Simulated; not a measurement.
**Exchange and kinetic functionals tested on atomic densities: As³⁺, Tb⁴⁺, Mg, Pu⁸⁷⁺, Hg**

One table from this session's results is given with a row withheld; the runs are named, their logs left out.

Method: non-relativistic Kohn-Sham, LDA (Slater exchange, Perdew-Wang correlation), spin-polarised, spherical densities, point nucleus; open shells are filled with parallel spins first. Code: a radial shooting solver on a logarithmic mesh, Libxc functionals.

## Starting point

```
species : As³⁺ ([Ar] 3d10 4s2), Tb⁴⁺ ([Xe] 4f7), Mg ([Ne] 3s2), Pu⁸⁷⁺ ([He] 2s2 2p3), Hg ([Hg])
```

Set-up of the first run:

Input:

```text
Z 33
configuration [Ar] 3d10 4s2
relativity non-relativistic
functional lda,pw
spin polarised
nucleus point
```

Among the steps run: As³⁺, [Ar] 3d10 4s2.

One of the session's tables, all rows but one given; the rest of the session is left out.

It belongs to the step «As³⁺, [Ar] 3d10 4s2». Sizes of the orbitals, from the radial functions (bohr):

```
level     <r>  outermost maximum (interpolated)  90 % within  nodes
   1s       ?                                 ?            ?      ?
   2s  0.2070                             0.174        0.320      1
   2p  0.1789                             0.138        0.292      0
   3s  0.6101                             0.532        0.911      2
   3p  0.6220                             0.525        0.954      1
   3d  0.6696                             0.474         1.12      0
   4s   1.762                              1.55         2.57      3
```

Estimate the missing values for 1s.

**Answer.** <r>: 0.04644; outermost maximum (interpolated): 0.0307; 90 % within: 0.0827; nodes: 0. In the column «<r>» it is the lowest.

Time and hardware: 5 timed runs behind this took 0.06 to 0.28 s of wall time each (median 0.15 s), on one thread (processor not recorded).
